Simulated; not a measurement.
# TePd: the cost of one run

Method: DFT PBE, scalar-relativistic, plane waves, PAW, unless a step names another level.

3 further runs of the same task are left out: 3 set aside as unsound or not needed.

## 1. The starting structure

The structure is hexagonal, space group P6_3/mmc (No. 194). Conventional cell: a = 4.215 Å, b = 4.215 Å, c = 5.740 Å, α = 90.00°, β = 90.00°, γ = 120.00°. Around Te (site symmetry -6m2) lie 6 Pd at 2.82 Å. Around Pd (site symmetry -3m) lie 6 Te at 2.82 Å and 2 Pd at 2.87 Å.

Structure file:

```cif
data_structure
_symmetry_space_group_name_H-M 'P6_3/mmc'
_symmetry_Int_Tables_number 194
_cell_length_a 4.2146
_cell_length_b 4.2146
_cell_length_c 5.7396
_cell_angle_alpha 90.000
_cell_angle_beta 90.000
_cell_angle_gamma 120.000
_cell_volume 88.29
loop_
_atom_site_label
_atom_site_type_symbol
_atom_site_symmetry_multiplicity
_atom_site_Wyckoff_symbol
_atom_site_fract_x
_atom_site_fract_y
_atom_site_fract_z
_atom_site_occupancy
Te1 Te 2 d 0.33333 0.66667 0.75000 1
Pd1 Pd 2 a 0.00000 0.00000 0.00000 1
```

It came out lowest among 14 distinct ends of the trial cells. At a tolerance of 0.05 Å it has space group P6_3/mmc (No. 194).

## 2. Relaxing to 0.001 eV/Å, on the response runs' mesh and smearing

input.yaml

```yaml
crystal:
  lattice:
    - [4.2145949163, 0.0, 0.0]
    - [-2.1072974582, 3.6499462642, 0.0]
    - [0.0, 0.0, 5.7396214612]
  atoms:
    - { symbol: Te, position: [0.3333333333, 0.6666666667, 0.75] }
    - { symbol: Te, position: [0.6666666667, 0.3333333333, 0.25] }
    - { symbol: Pd, position: [0.0, 0.0, 0.0] }
    - { symbol: Pd, position: [0.0, 0.0, 0.5] }
basis:
  ecutwfc: 420
kpoints:
  mp_grid: { grid: [12, 12, 6] }
hamiltonian:
  xc: pbe
scf:
  occupations: { method: gaussian, width: 0.1 }
output:
  forces: true
  stress: true
  eigenvalues: true
relax:
  adjacent_minimum: "off"
  f_tol: 0.001
  max_steps: 60
  cell: { stress_tol: 0.01 }
```

The run is started by

```console
$ dft run input.yaml --threads 3 --pin off --max-ram 7680MiB --backend cpu --events-out ev --progress --plain --runs-dir out
```

Q: Estimate wall time and peak memory on 3 threads of Arm Neoverse V2, shared host.

About 17 s, with a peak of 0.53 GiB.
